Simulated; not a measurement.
# CdI3: structure types compared, part 2 of 3

2 trial structures of CdI3 are relaxed, then compared.

DFT PBE, scalar-relativistic, plane waves, PAW.

**4. Reference for the rattle test (candidate A)**

Input file input.yaml:

```yaml
crystal:
  lattice:
    - [0.0, 5.2022559264, 0.0]
    - [0.0, 0.0, 5.2022559264]
    - [10.4045118528, 0.0, 0.0]
  atoms:
    - { symbol: Cd, position: [0.0, 1.0, 0.5] }
    - { symbol: Cd, position: [0.0, 0.0, 0.0] }
    - { symbol: I, position: [0.5, 0.5, 0.0] }
    - { symbol: I, position: [0.5, 0.5, 0.5] }
    - { symbol: I, position: [1.0, 0.5, 0.25] }
    - { symbol: I, position: [0.0, 0.5, 0.75] }
    - { symbol: I, position: [0.5, 0.0, 0.25] }
    - { symbol: I, position: [0.5, 0.0, 0.75] }
basis:
  ecutwfc: 420
kpoints:
  mp_grid: { grid: [6, 6, 4] }
hamiltonian:
  xc: pbe
scf:
  occupations: { method: gaussian, width: 0.1 }
output:
  forces: true
  stress: true
  eigenvalues: true
```

Command:

```bash
> dft run input.yaml --threads 1 --pin off --max-ram 2560MiB --backend cpu --events-out ev --progress --plain --runs-dir out
```

The program printed, shortened:

```text
Warning: RAYON_NUM_THREADS=1 ignored (pool sized by the plan → 1); use --threads N
[...]
Pseudopotentials: kind: paw
Pseudopotential: Cd, paw, valence charge 20, recommended cutoff 420 eV (normal), Cd.paw
Pseudopotential: I, paw, valence charge 17, recommended cutoff 420 eV (normal), I.paw
Functional definition: PBE
[...]
Crystal: 8 atoms, lattice volume = 281.582 Å³
[...]
  atom   5  I      0.00000000     0.00000000     0.00000000
  atom   6  I      0.00000000     0.00000000     0.00000000
  atom   7  I      0.00000000     0.00000000     0.00000000
  atom   8  I      0.00000000     0.00000000     0.00000000
[...]
--- Stress (GPa, compression-positive) ---
       -0.212835       0.000000       0.000000
        0.000000       0.186884       0.000000
        0.000000      -0.000000       0.186884
  P = ⅓ Tr σ = 0.0536 GPa (0.536 kbar)
--- Band table (eV; the first three rows and the last of 30) ---
[...]
```

It took 29 s on 1 thread of Arm Neoverse V2, shared host; peak memory 0.77 GiB.

The cell is 2 times the relaxed one, so that distortions of longer period can show.

**5. Random kick, then relaxation (candidate A)**

Atoms are moved at random (σ = 0.15 Å a coordinate) and the cell is strained at random by about 1.5 %.

Input file input.yaml:

```yaml
crystal:
  lattice:
    - [-0.0345366543, 5.3396917166, -0.0393858338]
    - [-0.0814590586, -0.0393858338, 5.2887422617]
    - [10.2816287895, -0.0690733087, -0.1629181171]
  atoms:
    - { symbol: Cd, position: [-0.0176354323, 1.0049064425, 0.4996965517] }
    - { symbol: Cd, position: [0.0490355718, -0.0130456463, -0.002547543] }
    - { symbol: I, position: [0.4766432196, 0.5067615012, -0.0153780416] }
    - { symbol: I, position: [0.5349968354, 0.4812560016, 0.4904712067] }
    - { symbol: I, position: [0.9795560827, 0.5065565695, 0.2783925116] }
    - { symbol: I, position: [0.004609006, 0.5064469656, 0.7560805008] }
    - { symbol: I, position: [0.4884918046, -0.0173486811, 0.231665162] }
    - { symbol: I, position: [0.4843029121, 0.024466847, 0.7616196518] }
basis:
  ecutwfc: 420
kpoints:
  mp_grid: { grid: [6, 6, 4] }
hamiltonian:
  xc: pbe
scf:
  occupations: { method: gaussian, width: 0.1 }
output:
  forces: true
  stress: true
  eigenvalues: true
relax:
  adjacent_minimum: "off"
  f_tol: 0.015
  max_steps: 120
  cell: { stress_tol: 0.15 }
```

Command:

```bash
> dft run input.yaml --threads 1 --pin off --max-ram 2560MiB --backend cpu --events-out ev --progress --plain --runs-dir out
```

The program printed:

```text
Warning: RAYON_NUM_THREADS=1 ignored (pool sized by the plan → 1); use --threads N
[... 9 set-up lines as earlier in the session ...]
Crystal: 8 atoms, lattice volume = 290.256 Å³
Basis set: ecut = 420 eV, 5673 PW (Γ), exchange–correlation on 72×72×144 points (8 copies of the dense FFT grid, shifted against one another)
Bands: 86, of which v1, the nominal top of the filled ones, is band 71 counted from 1 (70 counted from 0)
Symmetry: 1 space group operations
Space group: P1 (ITA 1), of the structure as read, at distance tolerance 6.6e-5 Å
k-points: 76 of 144 (time reversal used)
[... 8 set-up lines as earlier in the session ...]
SCF iter   1: F=—  HF=-61584.091272 eV  |F-HF|=—  |Δ(HF+E_count)|=         —  Δρ=2.86e-3  dr2=1.15e-1  ethr=1.77e-3  ⟨swp⟩=7.4  Hψ=25437  notcnv=0  defer=408
preconditioner: auto → LDOS  [metal: Δε(μ)=0.002 eV  Ē_g=10.413 eV  σ=0.100 eV  W_gap=0.01  n_scr=58 (ndim 8)  ℏωp=17.7 eV  f_vac=0.021  D(μ)=13.13/eV (n_scr^D=116)  β→1.0]
SCF iter   2: F=—  HF=-61584.083065 eV  |F-HF|=—  |Δ(HF+E_count)|=   8.21e-3  Δρ=1.38e-3  dr2=1.15e-2  ethr=8.08e-5  ⟨swp⟩=2.0  Hψ=8053  notcnv=0  defer=442
SCF iter   3: F=—  HF=-61584.082621 eV  |F-HF|=—  |Δ(HF+E_count)|=   4.43e-4  Δρ=9.89e-4  dr2=4.26e-3  ethr=8.10e-6  ⟨swp⟩=2.0  Hψ=11325  notcnv=0  defer=442
SCF iter   4: F=—  HF=-61584.081851 eV  |F-HF|=—  |Δ(HF+E_count)|=   7.71e-4  Δρ=3.00e-4  dr2=4.43e-4  ethr=3.00e-6  ⟨swp⟩=2.0  Hψ=10745  notcnv=0  defer=442
SCF iter   5: F=—  HF=-61584.081783 eV  |F-HF|=—  |Δ(HF+E_count)|=   6.73e-5  Δρ=7.35e-5  dr2=5.46e-5  ethr=3.12e-7  ⟨swp⟩=2.0  Hψ=10127  notcnv=0  defer=442
SCF iter   6: F=—  HF=-61584.081889 eV  |F-HF|=—  |Δ(HF+E_count)|=   1.05e-4  Δρ=2.97e-5  dr2=8.85e-6  ethr=3.84e-8  ⟨swp⟩=1.2  Hψ=6211  notcnv=0  defer=442
SCF iter   7: F=—  HF=-61584.081888 eV  |F-HF|=—  |Δ(HF+E_count)|=   3.68e-7  Δρ=1.26e-5  dr2=1.56e-6  ethr=6.24e-9  ⟨swp⟩=2.0  Hψ=7672  notcnv=0  defer=442
SCF iter   8: F=—  HF=-61584.081888 eV  |F-HF|=—  |Δ(HF+E_count)|=   1.21e-7  Δρ=5.55e-6  dr2=2.98e-7  ethr=1.10e-9  ⟨swp⟩=1.6  Hψ=6192  notcnv=0  defer=442
SCF iter   9: F=-61584.081888 eV  HF=-61584.081888 eV  |F-HF|=4.73e-8  |Δ(HF+E_count)|=   3.02e-8  Δρ=2.75e-6  dr2=5.70e-8  ethr=7.04e-11  ⟨swp⟩=15.0  Hψ=33336  notcnv=0
SCF 1 converged in 9 iterations: F = -61584.081888 eV  dr2 = 5.70e-8
relax step   1: F+E_penalty+E_count = -61584.08188806 eV  Δ(F+E_penalty+E_count) = +0.000e0 eV  max|allowed force component| = 4.294e-1 eV/Å  Δτ_max = 0.0000 Å  P = -0.040 GPa  Ω = 290.256 Å³  (9 SCF iters, dr2 threshold 1.00e-7 eV, accepted)
Crystal: 8 atoms, lattice volume = 290.732 Å³
Basis set: ecut = 420 eV, 5671 PW (Γ), exchange–correlation on 72×72×144 points (8 copies of the dense FFT grid, shifted against one another)
[... 2 set-up lines as earlier in the session ...]
iter 1 solved again at ethr=3.57e-4 eV; its pass at ethr=3.10e-3 eV (dr2=5.07e-1 eV) is discarded
SCF iter   1: F=—  HF=-61584.574366 eV  |F-HF|=—  |Δ(HF+E_count)|=         —  Δρ=8.93e-3  dr2=5.02e-1  ethr=3.57e-4  ⟨swp⟩=2.8  Hψ=29937  notcnv=0
preconditioner: auto → LDOS  [metal: Δε(μ)=0.003 eV  Ē_g=10.481 eV  σ=0.100 eV  W_gap=0.02  n_scr=64 (ndim 8)  ℏωp=17.7 eV  f_vac=0.026  D(μ)=10.26/eV (n_scr^D=72)  β→1.0]
SCF iter   2: F=—  HF=-61584.532383 eV  |F-HF|=—  |Δ(HF+E_count)|=   4.20e-2  Δρ=7.06e-3  dr2=1.53e-1  ethr=3.54e-4  ⟨swp⟩=3.2  Hψ=13938  notcnv=0
SCF iter   3: F=—  HF=-61584.482860 eV  |F-HF|=—  |Δ(HF+E_count)|=   4.95e-2  Δρ=1.32e-3  dr2=1.83e-2  ethr=1.08e-4  ⟨swp⟩=2.0  Hψ=12931  notcnv=0  defer=13
SCF iter   4: F=—  HF=-61584.480727 eV  |F-HF|=—  |Δ(HF+E_count)|=   2.13e-3  Δρ=5.01e-4  dr2=2.29e-3  ethr=1.29e-5  ⟨swp⟩=2.0  Hψ=7120  notcnv=0  defer=13
SCF iter   5: F=—  HF=-61584.480503 eV  |F-HF|=—  |Δ(HF+E_count)|=   2.23e-4  Δρ=1.85e-4  dr2=1.79e-4  ethr=1.62e-6  ⟨swp⟩=2.0  Hψ=10429  notcnv=0  defer=13
SCF iter   6: F=—  HF=-61584.480566 eV  |F-HF|=—  |Δ(HF+E_count)|=   6.24e-5  Δρ=6.60e-5  dr2=2.86e-5  ethr=1.26e-7  ⟨swp⟩=2.2  Hψ=9394  notcnv=0  defer=13
SCF iter   7: F=—  HF=-61584.480564 eV  |F-HF|=—  |Δ(HF+E_count)|=   1.82e-6  Δρ=2.55e-5  dr2=4.40e-6  ethr=2.02e-8  ⟨swp⟩=2.0  Hψ=7028  notcnv=0  defer=13
```

It took 6.2 min on 1 thread of Arm Neoverse V2, shared host.

It was stopped at the time limit.

**6. Candidate B: A15 type (Pm-3n, No. 223)**

Symmetry: Pm-3n, No. 223, cubic system. Conventional cell: a = 6.795 Å, b = 6.795 Å, c = 6.795 Å, α = 90.00°, β = 90.00°, γ = 90.00°. Cd (site symmetry m-3) is surrounded by 12 I at 3.80 Å. Around I (site symmetry -4m2) lie 2 I at 3.40 Å and 4 Cd at 3.80 Å.

```
CELL_PARAMETERS angstrom
6.79498 0.00000 0.00000
0.00000 6.79498 0.00000
0.00000 0.00000 6.79498
ATOMIC_POSITIONS crystal
Cd 0.00000 0.00000 0.00000
Cd 0.50000 0.50000 0.50000
I 0.00000 0.50000 0.25000
I 0.00000 0.50000 0.75000
I 0.25000 0.00000 0.50000
I 0.75000 0.00000 0.50000
I 0.50000 0.75000 0.00000
I 0.50000 0.25000 0.00000
```

**7. Quick check of gap, pressure and forces (candidate B)**

Input file input.yaml:

```yaml
crystal:
  lattice:
    - [6.7949757704, 0.0, 0.0]
    - [0.0, 6.7949757704, 0.0]
    - [0.0, 0.0, 6.7949757704]
  atoms:
    - { symbol: Cd, position: [0.0, 0.0, 0.0] }
    - { symbol: Cd, position: [0.5, 0.5, 0.5] }
    - { symbol: I, position: [0.0, 0.5, 0.25] }
    - { symbol: I, position: [0.0, 0.5, 0.75] }
    - { symbol: I, position: [0.25, 0.0, 0.5] }
    - { symbol: I, position: [0.75, 0.0, 0.5] }
    - { symbol: I, position: [0.5, 0.75, 0.0] }
    - { symbol: I, position: [0.5, 0.25, 0.0] }
basis:
  ecutwfc: 420
kpoints:
  mp_grid: { grid: [4, 4, 4] }
hamiltonian:
  xc: pbe
scf:
  occupations: { method: gaussian, width: 0.1 }
  lower_state_search: "off"
output:
  forces: true
  stress: true
  eigenvalues: true
```

Command:

```bash
> dft run input.yaml --threads 1 --pin off --max-ram 2560MiB --backend cpu --events-out ev --progress --plain --runs-dir out
```

The program printed, shortened:

```text
Warning: RAYON_NUM_THREADS=1 ignored (pool sized by the plan → 1); use --threads N
[...]
[... 4 set-up lines as earlier in the session ...]
[...]
Crystal: 8 atoms, lattice volume = 313.736 Å³
[...]
  atom   5  I     -0.00000000    -0.00000000     0.00000000
  atom   6  I      0.00000000     0.00000000     0.00000000
  atom   7  I      0.00000000    -0.00000000    -0.00000000
  atom   8  I     -0.00000000    -0.00000000    -0.00000000
[...]
--- Stress (GPa, compression-positive) ---
       -2.237255       0.000000      -0.000000
       -0.000000      -2.237255       0.000000
        0.000000       0.000000      -2.237255
  P = ⅓ Tr σ = -2.2373 GPa (-22.373 kbar)
--- Band table (eV; the first three rows and the last of 10) ---
[...]
```

Wall time 12 s (1 thread of Arm Neoverse V2, shared host); peak memory 0.59 GiB.

From the probe: pressure -2.2 GPa, largest force 0.00 eV/Å, gap on this mesh none (metal). The gap decides the next run's mesh: 6×6×6 points.

[end of part 2 of 3]
